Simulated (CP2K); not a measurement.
# TPSS-D2/TZVP-MOLOPT-PBE-GTH (core potential, ngrids 4) run of GaHClOF (SMILES [OH][Ga]([F])[Cl]), part 2 of 2

CP2K 2026.2. The steps go on from the part before.

### 3 The distorted shape at the same level

File molecule.xyz:

```xyz
5

O     -0.421087    -1.217599     0.538823
Ga     0.003620     0.193130    -0.422356
F     -0.362566     0.139226    -2.104777
Cl     0.957139     1.929561     0.411937
H     -0.189870    -1.121548     1.520944
```

File calc.inp:

```
&global
 project_name calc
 run_type ENERGY
 print_level MEDIUM
&end global

&force_eval
 method QUICKSTEP
 &dft
  basis_set_file_name BASIS_MOLOPT_UZH
  potential_file_name POTENTIAL_UZH
  charge 0
  multiplicity 1
  &qs
   method GAPW
   eps_default 1.0E-10
  &end qs
  &mgrid
   cutoff 250
   rel_cutoff 60
   ngrids 4
  &end mgrid
  &poisson
   periodic NONE
   poisson_solver MULTIPOLE
  &end poisson
  &scf
   scf_guess ATOMIC
   eps_scf 1.0E-06
   max_scf 40
   &ot ON
    minimizer DIIS
    preconditioner FULL_ALL
   &end ot
   &outer_scf
    eps_scf 1.0E-06
    max_scf 10
   &end outer_scf
  &end scf
  &xc
   &xc_functional TPSS
   &end xc_functional
   &vdw_potential
    potential_type PAIR_POTENTIAL
    &pair_potential
     type DFTD2
     reference_functional TPSS
     r_cutoff 15
    &end pair_potential
   &end vdw_potential
  &end xc
  &print
   &moments
    periodic F
    reference COM
    max_moment 1
   &end moments
   &mo_cubes
    nlumo 3
    nhomo -1
    write_cube F
   &end mo_cubes
   &hirshfeld OFF
   &end hirshfeld
  &end print
 &end dft
 &subsys
  &cell
   abc [angstrom] 8.4 10.1 10.6
   periodic NONE
  &end cell
  &topology
   coord_file_name molecule.xyz
   coord_file_format XYZ
   &center_coordinates
   &end center_coordinates
  &end topology
  &kind O
   basis_set TZVP-MOLOPT-PBE-GTH-q6
   potential GTH-PBE-q6
  &end kind
  &kind Ga
   basis_set TZVP-MOLOPT-PBE-GTH-q13
   potential GTH-PBE-q13
  &end kind
  &kind F
   basis_set TZVP-MOLOPT-PBE-GTH-q7
   potential GTH-PBE-q7
  &end kind
  &kind Cl
   basis_set TZVP-MOLOPT-PBE-GTH-q7
   potential GTH-PBE-q7
  &end kind
  &kind H
   basis_set TZVP-MOLOPT-PBE-GTH-q1
   potential GTH-PBE-q1
  &end kind
 &end subsys
&end force_eval
```

The run is started by

```console
$ OMP_NUM_THREADS=1 cp2k.psmp calc.inp > calc.out
```

Standard output:

```text
CP2K| version string:                                       CP2K version 2026.2
 CP2K| Input file name                                                  calc.inp

 GLOBAL| Basis set file name                                    BASIS_MOLOPT_UZH
 GLOBAL| Potential file name                                       POTENTIAL_UZH
 GLOBAL| Coordinate file name                                       molecule.xyz
 GLOBAL| Method name                                                        CP2K
 GLOBAL| Project name                                                       calc
 GLOBAL| Run type                                                         ENERGY
 GLOBAL| FFT library                                                       FFTW3
 GLOBAL| Diagonalization library                                       ScaLAPACK
 GLOBAL| Global print level                                               MEDIUM
 GLOBAL| Total number of message passing processes                             1
 GLOBAL| Number of threads for this process                                    1
 GLOBAL| CPU model name                                                  UNKNOWN

 CELL| Volume [angstrom^3]:                                           899.304000
 CELL| Vector a [angstrom]:       8.400     0.000     0.000   |a| =     8.400000
 CELL| Vector b [angstrom]:       0.000    10.100     0.000   |b| =    10.100000
 CELL| Vector c [angstrom]:       0.000     0.000    10.600   |c| =    10.600000
 CELL| Angle (b,c), alpha [degree]:                                    90.000000
 CELL| Angle (a,c), beta  [degree]:                                    90.000000
 CELL| Angle (a,b), gamma [degree]:                                    90.000000
 CELL| Numerically orthorhombic:                                             YES
 CELL| Periodicity                                                          NONE

 GENERATE|  Preliminary Number of Bonds generated:                             0
 GENERATE|  Achieved consistency in connectivity generation.

 PW_GRID| Information for grid number                                          1
 PW_GRID| Cutoff [a.u.]                                                     28.3
 PW_GRID| spherical cutoff:                                                   NO
 PW_GRID|   Bounds   1              0      49                Points:          50
 PW_GRID|   Bounds   2              0      49                Points:          50
 PW_GRID|   Bounds   3              0      49                Points:          50
 PW_GRID| Volume element (a.u.^3)  0.4855E-01     Volume (a.u.^3)      6068.8043
 PW_GRID| Grid span                                                    HALFSPACE

 DFT| Spin restricted Kohn-Sham (RKS) calculation                            RKS
 DFT| Multiplicity                                                             1
 DFT| Number of spin states                                                    1
 DFT| Charge                                                                   0
 DFT| Self-interaction correction (SIC)                                       NO
 DFT| Cutoffs: density                                              1.000000E-10
 DFT|          gradient                                             1.000000E-10
 DFT|          tau                                                  1.000000E-10
 DFT|          cutoff_smoothing_range                               0.000000E+00
 DFT| XC density smoothing                                                  NONE
 DFT| XC derivatives                                                          PW

 FUNCTIONAL| TPSS:

 vdW POTENTIAL|                                                   Pair Potential
 vdW POTENTIAL|                   DFT-D2
 vdW POTENTIAL|                   Cutoff Radius [Bohr]:                    28.35
 vdW POTENTIAL|                   Scaling Factor:                         1.0000
 vdW POTENTIAL|                   Exp Prefactor for Damping:                20.0
 vdW PARAMETER|  Atom=O    C6[J*nm^6*mol^-1]=  0.7000         r(vdW)[A]=  1.3420
 vdW PARAMETER|  Atom=Ga   C6[J*nm^6*mol^-1]= 16.9900         r(vdW)[A]=  1.6500
 vdW PARAMETER|  Atom=F    C6[J*nm^6*mol^-1]=  0.7500         r(vdW)[A]=  1.2870
 vdW PARAMETER|  Atom=Cl   C6[J*nm^6*mol^-1]=  5.0700         r(vdW)[A]=  1.6390
 vdW PARAMETER|  Atom=H    C6[J*nm^6*mol^-1]=  0.1400         r(vdW)[A]=  1.0010

 QS| Method:                                                                GAPW
 QS| Density plane wave grid type                        NON-SPHERICAL FULLSPACE
 QS| Number of grid levels:                                                    4
 QS| Density cutoff [a.u.]:                                                125.0
 QS| Multi grid cutoff [a.u.]: 1) grid level                               125.0
 QS|                           2) grid level                                41.7
 QS|                           3) grid level                                13.9
 QS|                           4) grid level                                 4.6
 QS| Grid level progression factor:                                          3.0
 QS| Relative density cutoff [a.u.]:                                        30.0
 QS| Interaction thresholds: eps_pgf_orb:                                1.0E-05
 QS|                         eps_filter_matrix:                          0.0E+00
 QS|                         eps_core_charge:                            1.0E-12
 QS|                         eps_rho_gspace:                             1.0E-10
 QS|                         eps_rho_rspace:                             1.0E-10
 QS|                         eps_gvg_rspace:                             1.0E-05
 QS|                         eps_ppl:                                    1.0E-02
[... 256 lines left out ...]
  Step     Update method      Time    Convergence         Total energy    Change
[... 1 line left out ...]
  Decoupling Energy:                                               0.0027445720
[... 1 line left out ...]
  Decoupling Energy:                                               0.0017157057
[... 1 line left out ...]
  Decoupling Energy:                                               0.0000293153
[... 1 line left out ...]
  Decoupling Energy:                                               0.0002224754
[... 1 line left out ...]
  Decoupling Energy:                                               0.0001046043
[... 1 line left out ...]
  Decoupling Energy:                                               0.0000722518
[... 1 line left out ...]
  Decoupling Energy:                                               0.0002329239
[... 1 line left out ...]
  Decoupling Energy:                                               0.0001888262
[... 1 line left out ...]
  Decoupling Energy:                                               0.0001904863
[... 1 line left out ...]
  Decoupling Energy:                                               0.0001973149
[... 1 line left out ...]
  Decoupling Energy:                                               0.0002096359
[... 1 line left out ...]
  Decoupling Energy:                                               0.0002011998
[... 1 line left out ...]
  Decoupling Energy:                                               0.0002074364
[... 1 line left out ...]
  Decoupling Energy:                                               0.0002057725
[... 1 line left out ...]
  Decoupling Energy:                                               0.0002070313
[... 1 line left out ...]
  Decoupling Energy:                                               0.0002062847
[... 1 line left out ...]
  Decoupling Energy:                                               0.0002065184
[... 1 line left out ...]
  Decoupling Energy:                                               0.0002064727
[... 1 line left out ...]
  Decoupling Energy:                                               0.0002066135
[... 1 line left out ...]
  Decoupling Energy:                                               0.0002064090
    20 OT DIIS     0.15E+00    0.9     0.00001574      -130.3427193116 -5.75E-08
  Decoupling Energy:                                               0.0002065645
    21 OT DIIS     0.15E+00    0.8     0.00000949      -130.3427193322 -2.06E-08
  Decoupling Energy:                                               0.0002064897
    22 OT DIIS     0.15E+00    0.9     0.00000653      -130.3427193413 -9.14E-09
  Decoupling Energy:                                               0.0002065247
    23 OT DIIS     0.15E+00    0.8     0.00000556      -130.3427193447 -3.30E-09
  Decoupling Energy:                                               0.0002065026
    24 OT DIIS     0.15E+00    0.8     0.00000409      -130.3427193463 -1.64E-09
  Decoupling Energy:                                               0.0002065020
    25 OT DIIS     0.15E+00    0.8     0.00000228      -130.3427193476 -1.27E-09
  Decoupling Energy:                                               0.0002065048
    26 OT DIIS     0.15E+00    0.8     0.00000157      -130.3427193481 -5.30E-10
  Decoupling Energy:                                               0.0002065070
    27 OT DIIS     0.15E+00    0.9     0.00000117      -130.3427193483 -2.41E-10
  Decoupling Energy:                                               0.0002064967
    28 OT DIIS     0.15E+00    0.9     0.00000080      -130.3427193485 -1.17E-10

  *** SCF run converged in    28 steps ***

  Electronic density on regular grids:        -28.9910824015        5.0089175985
  Core density on regular grids:                6.9999999994      -27.0000000006
  Hard and soft densities (Lebedev):          -77.5763571524      -72.5674395414
  Total Rho_soft + Rho1_hard - Rho1_soft      -34.0000000125
  Total charge density (r-space):             -27.0000000131
  Total Rho_soft + Rho0_soft (g-space):        -0.0000000858

  Overlap energy of the core charge distribution:               0.00000007152098
  Self energy of the core charge distribution:               -238.29680747912280
  Core Hamiltonian energy:                                     67.42660927233496
  Hartree energy:                                             109.16162033216682
  Exchange-correlation energy:                                -15.12911054034151
  Dispersion energy:                                           -0.00190407314986

  GAPW| Exc from hard and soft atomic rho1:                    -6.34689273537790
  GAPW| local Eh = 1 center integrals:                        -47.15623419648488

  Total energy:                                              -130.34271934845418

  outer SCF iter =    1 RMS gradient =   0.80E-06 energy =       -130.3427193485
  outer SCF loop converged in   1 iterations or   28 steps

 !-----------------------------------------------------------------------------!
                     Mulliken Population Analysis

 #  Atom  Element  Kind  Atomic population                           Net charge
       1     O        1          6.522216                             -0.522216
       2     Ga       2         12.064848                              0.935152
       3     F        3          7.381318                             -0.381318
       4     Cl       4          7.313629                             -0.313629
       5     H        5          0.717989                              0.282011
 # Total charge                             34.000000                 -0.000000

 !-----------------------------------------------------------------------------!

 ELECTRIC/MAGNETIC MOMENTS
  Reference Point [Bohr]              7.70299638      9.72582406      9.96918558
  Charges
    Electronic=    -34.00000000    Core=    34.00000000    Total=    -0.00000000
  Dipoles are based on the traditional operator.
  Dipole moment [Debye]
    X=  0.3014218E+00 Y= -0.1909104E+00 Z=  0.2130734E+01  Total=      2.1604004

  Eigenvalues of the occupied subspace spin            1
 ---------------------------------------------
      -1.08719199     -0.94417224     -0.79264805     -0.75336485
      -0.75294895     -0.74950600     -0.74793121     -0.73430517
      -0.48717762     -0.42314007     -0.38072717     -0.36218533
      -0.35577092     -0.32287306     -0.31393613     -0.29961656
      -0.29831985
 Fermi Energy [eV] :   -8.117696

  Using OT eigensolver for additional unoccupied orbitals spin            1
  Lowest Eigenvalues of the unoccupied subspace spin            1
 -----------------------------------------------------
 WARNING : did not converge in ot_eigensolver
 number of iterations          299  exceeded maximum
 current gradient / target gradient   5.9280049007977467E-005  /    1.0000000000000001E-005
      -0.10109340     -0.05133101      0.00632096

 HOMO - LUMO gap [eV] :    5.366804

 ENERGY| Total FORCE_EVAL ( QS ) energy [hartree]           -130.342719348454182

 MEMORY| Estimated peak process memory [MiB]                                 513

 -------------------------------------------------------------------------------
 ----                             MULTIGRID INFO                            ----
 -------------------------------------------------------------------------------
 count for grid        1:          94477          cutoff [a.u.]          125.00
 count for grid        2:          22505          cutoff [a.u.]           41.67
 count for grid        3:          10199          cutoff [a.u.]           13.89
 count for grid        4:            501          cutoff [a.u.]            4.63
 total gridlevel count  :         127682

 -------------------------------------------------------------------------------
 -                                                                             -
 -                                T I M I N G                                  -
 -                                                                             -
 -------------------------------------------------------------------------------
 SUBROUTINE                       CALLS  ASD         SELF TIME        TOTAL TIME
                                MAXIMUM       AVERAGE  MAXIMUM  AVERAGE  MAXIMUM
 CP2K                                 1  1.0    0.011    0.011   26.005   26.005
 qs_energies                          1  2.0    0.000    0.000   25.741   25.741
 scf_env_do_scf                       1  3.0    0.000    0.000   24.269   24.269
 scf_env_do_scf_inner_loop           28  4.0    0.002    0.002   23.459   23.459
 qs_ks_update_qs_env                 29  5.0    0.000    0.000   19.629   19.629
 rebuild_ks_matrix                   28  6.0    0.000    0.000   19.627   19.627
 qs_ks_build_kohn_sham_matrix        28  7.0    0.004    0.004   19.627   19.627
 qs_vxc_create                       28  8.0    0.000    0.000   11.227   11.227
 xc_vxc_pw_create                    28  9.0    0.113    0.113   11.227   11.227
 fft_wrap_pw1pw2                    767 10.0    0.010    0.010   10.482   10.482
 fft_wrap_pw1pw2_130                425 11.4    0.077    0.077    9.993    9.993
 xc_rho_set_and_dset_create          28 10.0    0.078    0.078    7.961    7.961
 fft3d_s                            768 12.0    6.403    6.403    6.413    6.413
 xc_functional_eval                 252 10.1    0.001    0.001    6.280    6.280
 tpss_lda_eval                      252 11.1    6.279    6.279    6.279    6.279
 -------------------------------------------------------------------------------

 -------------------------------------------------------------------------------
```

Run time: 26 s. Hardware: 1 thread of Arm Neoverse V1, shared host; peak memory 0.5 GiB.

### 4 Summary of results

What follows sums up all 2 parts.

At TPSS-D2/TZVP-MOLOPT-PBE-GTH (core potential, ngrids 4):

| quantity | value |
| --- | --- |
| first shape: total energy | -130.34382 Eh |
| first shape: dipole moment | 2.26 D |
| first shape: HOMO energy | -8.16 eV |
| first shape: LUMO energy | -2.65 eV |
| first shape: HOMO–LUMO gap | 5.51 eV |
| first shape: dispersion energy | -4.95 kJ/mol |
| distorted shape: total energy | -130.34272 Eh |
| distorted shape: dipole moment | 2.16 D |
| distorted shape: HOMO energy | -8.12 eV |
| distorted shape: LUMO energy | -2.75 eV |
| distorted shape: HOMO–LUMO gap | 5.37 eV |
| distorted shape: dispersion energy | -5.00 kJ/mol |
| energy change with the atoms displaced | 0.030 eV |

In words: With the atoms displaced the energy rises by 0.03 eV (2.9 kJ/mol). The first shape isn't relaxed at this level, so the change isn't measured from a minimum.
